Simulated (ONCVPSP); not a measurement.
**Pseudopotential generation for Pt: ONCV, PBE**

Do these settings give a usable potential? It is generated, then checked for transferability, scattering, ghosts and hardness.

Method: ONCVPSP 4.0.1.1 (patched build), PBE, scalar-relativistic.

**1. The atom and the settings**

The settings as typed:

```json
{
  "element": "platinum (Pt, Z = 78)",
  "type": "optimised norm-conserving Vanderbilt (ONCV)",
  "frozen core": "[Kr] 4d10",
  "valence charge": "32",
  "reference configuration": "4f14 5s2 5p6 5d9 6s0.5 (charge +0.5)",
  "partial waves": "5s+6s: rc 1.60 bohr, ncon 4, nbas 7, qcut 8.4 1/bohr, 3 projectors, debl 4 Ha; 5p: rc 1.15 bohr, ncon 4, nbas 8, qcut 6.7 1/bohr, 2 projectors, debl 1.8 Ha; 5d: rc 1.90 bohr, ncon 4, nbas 9, qcut 9.6 1/bohr, 2 projectors, debl 0.9 Ha; 4f: rc 1.00 bohr, ncon 4, nbas 9, qcut 16.4 1/bohr, 2 projectors, debl 0.8 Ha",
  "local potential": "polynomial inside 0.80 bohr (lpopt 3, dvloc0 3 Ha)",
  "core correction": "polynomial model core, fcfact 0.7"
}
```

The nodes and maxima of the atom's own shells, from an earlier all-electron run, set the scale for the radii.

All-electron outer shells of the reference configuration (PBE, scalar-relativistic, ld1.x):

```
shell  level (eV)  outermost node (bohr)  outermost maximum (bohr)
   4d     -310.77                   0.20                      0.42
   5s     -105.78                   0.49                      0.87
   4f      -74.01                      –                      0.38
   5p      -60.01                   0.53                      0.98
   5d      -10.08                   0.57                      1.26
   6s       -9.16                   1.14                      2.35
   6p       -3.59                   1.36                      3.30
```

**2. The generation run**

Input file Pt.dat:

```
# ATOM AND REFERENCE CONFIGURATION
# atsym  z   nc   nv     iexc    psfile
  Pt 78.00    9    5        4      upf
#
#   n    l    f
    1    0    2.00
    2    0    2.00
    2    1    6.00
    3    0    2.00
    3    1    6.00
    3    2   10.00
    4    0    2.00
    4    1    6.00
    4    2   10.00
    4    3   14.00
    5    0    2.00
    5    1    6.00
    5    2    9.00
    6    0    0.50
#
# PSEUDOPOTENTIAL AND OPTIMIZATION
# lmax
    3
#
#   l,   rc,      ep,       ncon, nbas, qcut
    0    1.60    0.00    4    7    8.40
    1    1.15    0.00    4    8    6.70
    2    1.90    0.00    4    9    9.60
    3    1.00    0.00    4    9   16.40
#
# LOCAL POTENTIAL
# lloc, lpopt,  rc(5),   dvloc0
    4    3    0.80    3.00
#
# VANDERBILT-KLEINMAN-BYLANDER PROJECTORs
# l, nproj, debl
    0    3    4.00
    1    2    1.80
    2    2    0.90
    3    2    0.80
#
# MODEL CORE CHARGE
# icmod, fcfact, rcfact
    1    0.70    0.00
#
# LOG DERIVATIVE ANALYSIS
# epsh1, epsh2, depsh
   -5.00    5.00    0.04
#
# OUTPUT GRID
# rlmax, drl
    6.00    0.01
#
# TEST CONFIGURATIONS
# ncnf
    4
# nvcnf
#   n    l    f
    5
    4    3   14.00
    5    0    2.00
    5    1    6.00
    5    2    9.00
    6    0    1.00
#
    5
    4    3   14.00
    5    0    2.00
    5    1    6.00
    5    2    9.00
    6    0    0.00
#
    5
    4    3   14.00
    5    0    2.00
    5    1    6.00
    5    2    8.00
    6    0    0.00
#
    6
    4    3   14.00
    5    0    2.00
    5    1    6.00
    5    2    8.00
    6    0    1.00
    6    1    1.00
#
```

The run is started by

```
oncvpsp.x < Pt.dat > Pt.out
```

Output in Pt.out (without the consistency checks and plot data):

```text
ONCVPSP  (Optimized Norm-Conservinng Vanderbilt PSeudopotential)
scalar-relativistic version 4.0.1.1, modified

#   n    l    f        energy (Ha)
    1    0    2.00    -2.8827352E+03
    2    0    2.00    -5.0652959E+02
    2    1    6.00    -4.3893300E+02
    3    0    2.00    -1.1909083E+02
    3    1    6.00    -9.9409688E+01
    3    2   10.00    -7.8088434E+01
    4    0    2.00    -2.5704772E+01
    4    1    6.00    -1.9251931E+01
    4    2   10.00    -1.1420541E+01
    4    3   14.00    -2.7199620E+00
    5    0    2.00    -3.8873414E+00
    5    1    6.00    -2.2052191E+00
    5    2    9.00    -3.7057968E-01
    6    0    0.50    -3.3670519E-01

Reference configufation results
  iterations    27
  all-electron total energy (Ha)   -1.84133798D+04

Begin loop to  construct optimized pseudo wave functions
and semi-local pseudopoentials for all angular momenta

   Wellstate for l =  0  n =  8
     eigenvalue =   3.6633
     asymptotic potential =   4.1633
     half-point radius =  3.1388

Calculating optimized projector #   1

 for l=   0

    Fraction of norm inside rc  0.966654
    Optimizing pswf for qcut=   8.40 a_B^-1,  ecut=  35.31 Ha
    Residual kinetic energy error=  8.48D-07 Ha

    Energy error per electron        Cutoff
         Ha          eV             Ha
         0.01000     0.27211       18.79
         0.00100     0.02721       24.34
         0.00010     0.00272       28.60
         0.00001     0.00027       31.71

Calculating optimized projector #   2

 for l=   0

    Fraction of norm inside rc  0.077876
    Optimizing pswf for qcut=   8.40 a_B^-1,  ecut=  35.31 Ha
    Residual kinetic energy error=  1.86D-06 Ha

    Energy error per electron        Cutoff
         Ha          eV             Ha
         0.01000     0.27211       16.01
         0.00100     0.02721       23.26
         0.00010     0.00272       28.65
         0.00001     0.00027       32.57

Calculating optimized projector #   3

 for l=   0

    Fraction of norm inside rc  0.088183
    Optimizing pswf for qcut=   8.40 a_B^-1,  ecut=  35.31 Ha
    Residual kinetic energy error=  2.27D-05 Ha

    Energy error per electron        Cutoff
         Ha          eV             Ha
         0.01000     0.27211       21.21
         0.00100     0.02721       27.88
         0.00010     0.00272       32.60
         0.00001     0.00027       40.28

WARNING wellstate: negative energy specified for n= 6 l=  1
WARNING scattering state with energy  0.25000000
WARNING will be used for the first projector

   Wellstate for l =  1  n =  6
     eigenvalue =   0.2500
     asymptotic potential =   0.7500
     half-point radius =  2.9462

Calculating optimized projector #   1

 for l=   1

    Fraction of norm inside rc  0.594571
    Optimizing pswf for qcut=   6.71 a_B^-1,  ecut=  22.51 Ha
    Residual kinetic energy error=  1.53D-02 Ha

    Energy error per electron        Cutoff
         Ha          eV             Ha
         0.01000     0.27211       26.21
         0.00100     0.02721      134.03
         0.00010     0.00272      159.20
         0.00001     0.00027      213.64

Calculating optimized projector #   2

 for l=   1

    Fraction of norm inside rc  0.064861
    Optimizing pswf for qcut=   6.71 a_B^-1,  ecut=  22.51 Ha
    Residual kinetic energy error=  3.81D-03 Ha

    Energy error per electron        Cutoff
         Ha          eV             Ha
         0.01000     0.27211       12.11
         0.00100     0.02721       36.73
         0.00010     0.00272      126.85
         0.00001     0.00027      205.37

   Wellstate for l =  2  n =  6
     eigenvalue =   0.5294
     asymptotic potential =   1.0294
     half-point radius =  4.1235

Calculating optimized projector #   1

 for l=   2

    Fraction of norm inside rc  0.700606
    Optimizing pswf for qcut=   9.61 a_B^-1,  ecut=  46.18 Ha
    Residual kinetic energy error=  1.83D-09 Ha

    Energy error per electron        Cutoff
         Ha          eV             Ha
         0.01000     0.27211       15.66
         0.00100     0.02721       21.13
         0.00010     0.00272       26.03
         0.00001     0.00027       30.58

Calculating optimized projector #   2

 for l=   2

    Fraction of norm inside rc  0.130765
    Optimizing pswf for qcut=   9.61 a_B^-1,  ecut=  46.18 Ha
    Residual kinetic energy error=  4.43D-10 Ha

    Energy error per electron        Cutoff
         Ha          eV             Ha
         0.01000     0.27211       13.82
         0.00100     0.02721       19.18
         0.00010     0.00272       24.08
         0.00001     0.00027       28.52

WARNING wellstate: negative energy specified for n= 5 l=  3
WARNING scattering state with energy  0.25000000
WARNING will be used for the first projector

   Wellstate for l =  3  n =  5
     eigenvalue =   0.2500
     asymptotic potential =   0.7500
     half-point radius =  9.0353

Calculating optimized projector #   1

 for l=   3

    Fraction of norm inside rc  0.956148
    Optimizing pswf for qcut=  16.41 a_B^-1,  ecut= 134.66 Ha
    Residual kinetic energy error=  1.78D-04 Ha

    Energy error per electron        Cutoff
         Ha          eV             Ha
         0.01000     0.27211      113.50
         0.00100     0.02721      125.29
         0.00010     0.00272      165.92
         0.00001     0.00027      367.89

Calculating optimized projector #   2

 for l=   3

    Fraction of norm inside rc  0.000385
    Optimizing pswf for qcut=  16.41 a_B^-1,  ecut= 134.66 Ha
    Residual kinetic energy error=  7.49D-07 Ha

    Energy error per electron        Cutoff
         Ha          eV             Ha
         0.01000     0.27211       36.68
         0.00100     0.02721       77.97
         0.00010     0.00272      102.13
         0.00001     0.00027      119.28

Construct Vanderbilt / Kleinmman-Bylander projectors

B matrix Hermiticity error, ll=   0
   1   2    6.0758E-04
   1   3    1.2569E-03
   2   3   -2.5875E-04

  Orthonormal projector coefficients  2.6550E+01  6.1947E+00  7.1248E-01

B matrix Hermiticity error, ll=   1
   1   2    4.4259E-04

  Orthonormal projector coefficients  2.0395E+01  6.2128E+00

B matrix Hermiticity error, ll=   2
   1   2    1.0492E-04

  Orthonormal projector coefficients  9.3481E+00  7.6762E-01

B matrix Hermiticity error, ll=   3
   1   2    8.6602E-05

  Orthonormal projector coefficients -2.9859E+01 -1.0484E+01

Model core correction analysis
  based on d2Exc/dn_idn_j

d2excae - all-electron derivatives

   -2.952221D-02   -1.117734D-02   -7.564437D-03   -2.831004D-03
   -8.494181D-04
   -1.117726D-02   -2.972495D-02   -2.542320D-02   -1.204852D-02
   -1.464880D-03
   -7.565376D-03   -2.543812D-02   -2.476442D-02   -1.465935D-02
   -1.536529D-03
   -2.839352D-03   -1.218275D-02   -1.493739D-02   -1.323528D-02
   -2.211358D-03
   -8.613231D-04   -1.659463D-03   -2.033782D-03   -3.061088D-03
   -1.340264D-03

d2excps - pseudofunction derivatives with no core correction

   -5.060765D-02   -2.033822D-02   -1.091438D-02   -3.506435D-03
   -1.617375D-03
   -2.033840D-02   -2.636628D-02   -2.410085D-02   -1.208843D-02
   -1.305008D-03
   -1.091538D-02   -2.411569D-02   -2.527284D-02   -1.515077D-02
   -1.447439D-03
   -3.514791D-03   -1.222260D-02   -1.542880D-02   -1.332748D-02
   -2.240905D-03
   -1.629291D-03   -1.499564D-03   -1.944693D-03   -3.090821D-03
   -1.325699D-03

rms 2nd derivative error    5.109132E-03

Polynomial model core charge

d2excps - pseudofunction derivatives with core correction

   -3.215725D-02   -1.476325D-02   -8.872759D-03   -3.055416D-03
   -1.103461D-03
   -1.476326D-02   -2.357557D-02   -2.241723D-02   -1.158440D-02
   -1.093708D-03
   -8.873715D-03   -2.243201D-02   -2.419942D-02   -1.482001D-02
   -1.333021D-03
   -3.063759D-03   -1.171852D-02   -1.509796D-02   -1.323192D-02
   -2.207988D-03
   -1.115357D-03   -1.288201D-03   -1.830168D-03   -3.057723D-03
   -1.307871D-03

rms 2nd derivative error    1.932496E-03

Pseudoatom total energy -509.840840

Diagnostic tests using Vanderbilt-Kleinman-Bylander pseudopotentials
  1 or more projectors used as specified by nproj input data

   l    rcore       rmatch      e in        delta e   norm test  slope test

   0   1.6050159   1.6537477  -3.8873414   0.0000053   1.0002967   1.0002774
   0   1.6050159   1.6537477  -0.3367052   0.0000047   1.0000464   1.0000401
   0   1.6050159   1.6537477   3.6632948   0.0000195   1.0004934   1.0004934

   1   1.1550224   1.1900914  -2.2052191  -0.0000389   1.0002113   1.0002585
   1   1.1550224   1.1900914   0.2500000   0.0000002   1.0005709   1.0005709

   2   1.9090653   1.9670286  -0.3705797  -0.0000001   1.0000963   1.0001083
   2   1.9090653   1.9670286   0.5294203   0.0000050   1.0002578   1.0002578

   3   1.0005501   1.0309290  -2.7199620  -0.0000259   1.0006365   1.0006825
   3   1.0005501   1.0309290   0.2500000   0.0001587   1.0007458   1.0007458

 Testing for bound ghosts
   n   l    E NL Schr. Eq   E Basis Diag.   E Cutoff

   1   0       -3.887336       -3.887326    102.89
   2   0       -0.336700       -0.293661    102.89

   2   1       -2.205258       -2.204564    226.49

   3   2       -0.370580       -0.369535    121.66

   4   3       -2.719988       -2.719907    494.65

 Testing for highly-localized positive-energy ghosts
       l    <radius>/rc     E Basis Diag.   E Cutoff

       0        0.163039        6.240412    102.89  WARNING - GHOST(+)

Test configuration 0

   n   l     f        eae           eps        diff
   1   0  2.0000-2882.73516644
   2   0  2.0000 -506.52958883
   2   1  6.0000 -438.93299966
   3   0  2.0000 -119.09082999
   3   1  6.0000  -99.40968750
   3   2 10.0000  -78.08843446
   4   0  2.0000  -25.70477215
   4   1  6.0000  -19.25193058
   4   2 10.0000  -11.42054127
   4   3 14.0000   -2.71996195   -2.71998782   -2.59D-05
   5   0  2.0000   -3.88734137   -3.88733606    5.31D-06
   5   1  6.0000   -2.20521910   -2.20525796   -3.89D-05
   5   2  9.0000   -0.37057968   -0.37057979   -1.11D-07
   6   0  0.5000   -0.33670519   -0.33670049    4.70D-06

    Total energies and differences
      AE_ref= -1.84133798D+04  AE_tst= -1.84133798D+04  dif=  0.00D+00
      PS_ref= -5.09840840D+02  PS_tst= -5.09840840D+02  dif=  3.25D-10
      PSP excitation error= -3.25D-10

Test configuration 1

   n   l     f        eae           eps        diff
   1   0  2.0000-2882.58977367
   2   0  2.0000 -506.38549181
   2   1  6.0000 -438.78887724
   3   0  2.0000 -118.94638657
   3   1  6.0000  -99.26524108
   3   2 10.0000  -77.94410828
   4   0  2.0000  -25.56009571
   4   1  6.0000  -19.10726267
   4   2 10.0000  -11.27592159
   4   3 14.0000   -2.57529182   -2.57396254    1.33D-03
   5   0  2.0000   -3.74179352   -3.74136048    4.33D-04
   5   1  6.0000   -2.05865417   -2.05859252    6.16D-05
   5   2  9.0000   -0.22568882   -0.22572021   -3.14D-05
   6   0  1.0000   -0.20797764   -0.20792202    5.56D-05

    Total energies and differences
      AE_ref= -1.84133798D+04  AE_tst= -1.84135155D+04  dif= -1.36D-01
      PS_ref= -5.09840840D+02  PS_tst= -5.09976631D+02  dif= -1.36D-01
      PSP excitation error=  4.10D-05

Test configuration 2

   n   l     f        eae           eps        diff
   1   0  2.0000-2882.89240984
   2   0  2.0000 -506.68531004
   2   1  6.0000 -439.08875233
   3   0  2.0000 -119.24688898
   3   1  6.0000  -99.56574982
   3   2 10.0000  -78.24436605
   4   0  2.0000  -25.86106209
   4   1  6.0000  -19.40820667
   4   2 10.0000  -11.57675623
   4   3 14.0000   -2.87621042   -2.87782802   -1.62D-03
   5   0  2.0000   -4.04436786   -4.04488592   -5.18D-04
   5   1  6.0000   -2.36315234   -2.36332213   -1.70D-04
   5   2  9.0000   -0.52566799   -0.52564388    2.41D-05

    Total energies and differences
      AE_ref= -1.84133798D+04  AE_tst= -1.84131776D+04  dif=  2.02D-01
      PS_ref= -5.09840840D+02  PS_tst= -5.09638610D+02  dif=  2.02D-01
      PSP excitation error= -9.54D-05

Test configuration 3

   n   l     f        eae           eps        diff
   1   0  2.0000-2883.36447650
   2   0  2.0000 -507.15873813
   2   1  6.0000 -439.56215014
   3   0  2.0000 -119.71931376
   3   1  6.0000 -100.03816843
   3   2 10.0000  -78.71701409
   4   0  2.0000  -26.33295258
   4   1  6.0000  -19.88008133
   4   2 10.0000  -12.04865177
   4   3 14.0000   -3.34775115   -3.34806568   -3.15D-04
   5   0  2.0000   -4.51160619   -4.51179002   -1.84D-04
   5   1  6.0000   -2.82397749   -2.82406054   -8.30D-05
   5   2  8.0000   -0.95099938   -0.95102921   -2.98D-05

    Total energies and differences
      AE_ref= -1.84133798D+04  AE_tst= -1.84124439D+04  dif=  9.36D-01
      PS_ref= -5.09840840D+02  PS_tst= -5.08904789D+02  dif=  9.36D-01
      PSP excitation error= -1.78D-04

Test configuration 4

   n   l     f        eae           eps        diff
   1   0  2.0000-2882.76627727
   2   0  2.0000 -506.56491037
   2   1  6.0000 -438.96817116
   3   0  2.0000 -119.12517093
   3   1  6.0000  -99.44401032
   3   2 10.0000  -78.12315133
   4   0  2.0000  -25.73852063
   4   1  6.0000  -19.28570454
   4   2 10.0000  -11.45446542
   4   3 14.0000   -2.75364055   -2.75045186    3.19D-03
   5   0  2.0000   -3.91695815   -3.91592830    1.03D-03
   5   1  6.0000   -2.22815181   -2.22801464    1.37D-04
   5   2  8.0000   -0.36598654   -0.36615614   -1.70D-04
   6   0  1.0000   -0.29007525   -0.28994017    1.35D-04
   6   1  1.0000   -0.07724543   -0.07723309    1.23D-05

    Total energies and differences
      AE_ref= -1.84133798D+04  AE_tst= -1.84132741D+04  dif=  1.06D-01
      PS_ref= -5.09840840D+02  PS_tst= -5.09735227D+02  dif=  1.06D-01
      PSP excitation error=  1.67D-05
```

It took 9.4 s on 1 thread of Neoverse-N1, shared host.

The projector energies used in the p channel were -2.205, 0.250 Ha; the program set a typed value aside. The projector energies used in the f channel were -2.720, 0.250 Ha; the program set a typed value aside.

All-electron and pseudo partial waves u(r) = r·R(r), from the program's wave files:

| r (bohr) | 5d AE | 5d PS |
| --- | --- | --- |
| 0.095 | 0.2588 | 0.0022 |
| 0.190 | 0.0272 | 0.0166 |
| 0.285 | -0.3171 | 0.0526 |
| 0.380 | -0.3889 | 0.1148 |
| 0.475 | -0.2435 | 0.2019 |
| 0.570 | -0.0087 | 0.3076 |
| 0.665 | 0.2318 | 0.4222 |
| 0.760 | 0.4387 | 0.5351 |
| 0.855 | 0.5991 | 0.6366 |
| 0.950 | 0.7131 | 0.7196 |
| 1.045 | 0.7865 | 0.7804 |
| 1.140 | 0.8271 | 0.8183 |
| 1.235 | 0.8426 | 0.8352 |
| 1.330 | 0.8393 | 0.8345 |
| 1.425 | 0.8227 | 0.8201 |
| 1.520 | 0.7970 | 0.7958 |
| 1.615 | 0.7654 | 0.7649 |
| 1.710 | 0.7301 | 0.7299 |
| 1.805 | 0.6929 | 0.6928 |
| 1.900 | 0.6549 | 0.6549 |
| 1.995 | 0.6171 | 0.6171 |
| 2.090 | 0.5800 | 0.5800 |
| 2.185 | 0.5441 | 0.5440 |
| 2.280 | 0.5095 | 0.5094 |
| 2.375 | 0.4765 | 0.4764 |
| 2.470 | 0.4451 | 0.4450 |

Densities times 4π (e/bohr³); a dash where the program caps the true core:

| r (bohr) | pseudo valence | true core | model core |
| --- | --- | --- | --- |
| 0.095 | 3.955 | – | 790.3 |
| 0.285 | 61.06 | 584.6 | 589.9 |
| 0.475 | 163.9 | 206.8 | 207 |
| 0.665 | 70.97 | 34.53 | 34.53 |
| 0.855 | 26.01 | 4.442 | 4.442 |
| 1.045 | 15.88 | 0.5438 | 0.5438 |
| 1.235 | 9.259 | 0.06713 | 0.06713 |
| 1.425 | 5.245 | 0.008474 | 0.008474 |
| 1.615 | 2.998 | 0.001102 | 0.001102 |
| 1.805 | 1.761 | 0.0001453 | 0.0001453 |
| 1.995 | 1.07 | 1.964e-05 | 1.964e-05 |
| 2.185 | 0.6692 | 2.673e-06 | 2.673e-06 |
| 2.375 | 0.4291 | 3.494e-07 | 3.494e-07 |

**3. The configuration tests of the same run**

Energies count from the reference configuration 4f14 5s2 5p6 5d9 6s0.5; the error is all-electron less pseudo.

| valence configuration | charge | ΔE all-electron (eV) | error AE − PS (meV) |
| --- | --- | --- | --- |
| 4f14 5s2 5p6 5d9 6s1 | 0 | -3.694 | +1.1 |
| 4f14 5s2 5p6 5d9 6s0 | +1 | 5.500 | -2.6 |
| 4f14 5s2 5p6 5d8 6s0 | +2 | 25.466 | -4.8 |
| 4f14 5s2 5p6 5d8 6s1 6p1 | 0 | 2.874 | +0.5 |

**4. Logarithmic derivatives**

Taken from the files of the generation run. The phase is arctan(r·R′/R) of the radial function R, unwrapped, with energies in Ha. A pole is an energy at which the radial function vanishes at the test radius. The pseudo phase is shifted by a multiple of π to meet the all-electron one at the reference energy. Levels narrower than the energy grid can be missing from the poles. The last column is the largest difference on the grid between −0.5 and +0.5 Ha.

```tsv
channel	radius (bohr)	reference (Ha)	poles AE	poles PS	window around the reference with phases within 0.05 rad (Ha)	largest difference near zero (rad)
s	1.62	-0.34	-3.53	-3.53	the whole range	0.000
p	1.17	-2.21	2.27	2.26	the whole range	0.000
d	1.93	-0.37	0.41	0.41	the whole range	0.000
f	1.01	-2.72	-2.11	-2.11	the whole range	0.000
```

Phases (rad) along the scan:

| E (Ha) | s AE | s PS | d AE | d PS |
| --- | --- | --- | --- | --- |
| -4.96 | 1.030 | 1.030 | 1.364 | 1.364 |
| -4.48 | 0.416 | 0.416 | 1.349 | 1.349 |
| -4.00 | -1.224 | -1.224 | 1.330 | 1.330 |
| -3.52 | -1.574 | -1.574 | 1.306 | 1.306 |
| -3.04 | -1.693 | -1.693 | 1.274 | 1.274 |
| -2.56 | -1.767 | -1.767 | 1.227 | 1.227 |
| -2.08 | -1.831 | -1.831 | 1.150 | 1.150 |
| -1.60 | -1.899 | -1.899 | 0.999 | 0.999 |
| -1.12 | -1.985 | -1.985 | 0.566 | 0.566 |
| -0.64 | -2.108 | -2.108 | -0.681 | -0.681 |
| -0.16 | -2.307 | -2.307 | -1.329 | -1.329 |
| 0.32 | -2.664 | -2.664 | -1.543 | -1.543 |
| 0.80 | -3.240 | -3.240 | -1.665 | -1.665 |
| 1.28 | -3.794 | -3.794 | -1.774 | -1.774 |
| 1.76 | -4.126 | -4.126 | -1.913 | -1.914 |
| 2.24 | -4.310 | -4.310 | -2.175 | -2.176 |
| 2.72 | -4.421 | -4.421 | -2.857 | -2.863 |
| 3.20 | -4.495 | -4.495 | -3.847 | -3.854 |
| 3.68 | -4.548 | -4.548 | -4.267 | -4.272 |
| 4.16 | -4.589 | -4.589 | -4.438 | -4.442 |
| 4.64 | -4.621 | -4.621 | -4.530 | -4.533 |

**5. Convergence and ghost test**

From the same output: the cutoffs (Ha) at which the residual kinetic energy of the hardest occupied pseudo-wave falls to 1 and 0.1 mHa per electron are 134 Ha and 166 Ha.

The program's own ghost test: no bound ghost flagged; GHOST(+) flagged for s at 169.8 eV.

Cutoff (Ha) at which the first wave of each channel reaches a given error (Ha per electron):

| error | s | p | d | f |
| --- | --- | --- | --- | --- |
| 1.0e-02 | 18.8 | 26.2 | 15.7 | 113.5 |
| 3.2e-03 | 21.7 | 78.8 | 18.5 | 119.8 |
| 1.0e-03 | 24.3 | 134.0 | 21.1 | 125.3 |
| 3.2e-04 | 26.4 | 148.7 | 23.6 | 131.7 |
| 1.0e-04 | 28.6 | 159.2 | 26.0 | 165.9 |
| 3.2e-05 | 30.1 | 175.1 | 28.4 | 328.0 |
| 1.0e-05 | 31.7 | 213.6 | 30.6 | 367.9 |

**6. Results**

| quantity | value |
| --- | --- |
| cutoffs for 1 and 0.1 mHa per electron, occupied waves | 134 Ha and 166 Ha |
| bound ghosts | none found |
| GHOST(+) flags | s at 170 eV |
| largest test error (AE − PS) | -4.8 meV, for 4f14 5s2 5p6 5d8 6s0 |
| largest phase difference near zero energy, channels read | 0.000 rad |
| rms error of d²Exc/dn², without and with the model core | 5.11 and 1.93 mHa |
| projector energies reset by the program | p: -2.205, 0.250 Ha; f: -2.720, 0.250 Ha |

**Reading.** By total energies transferability is very good: the largest error is 4.8 meV on 25.5 eV, for 4f14 5s2 5p6 5d8 6s0. The potential is very hard: the looser tolerance needs 134 Ha. No bound ghost shows below the valence levels. Near zero energy the phases of the channels with partial waves agree within 0.001 rad. The program also flags highly localised states, GHOST(+) (s). All of this concerns the isolated atom, not yet a solid.
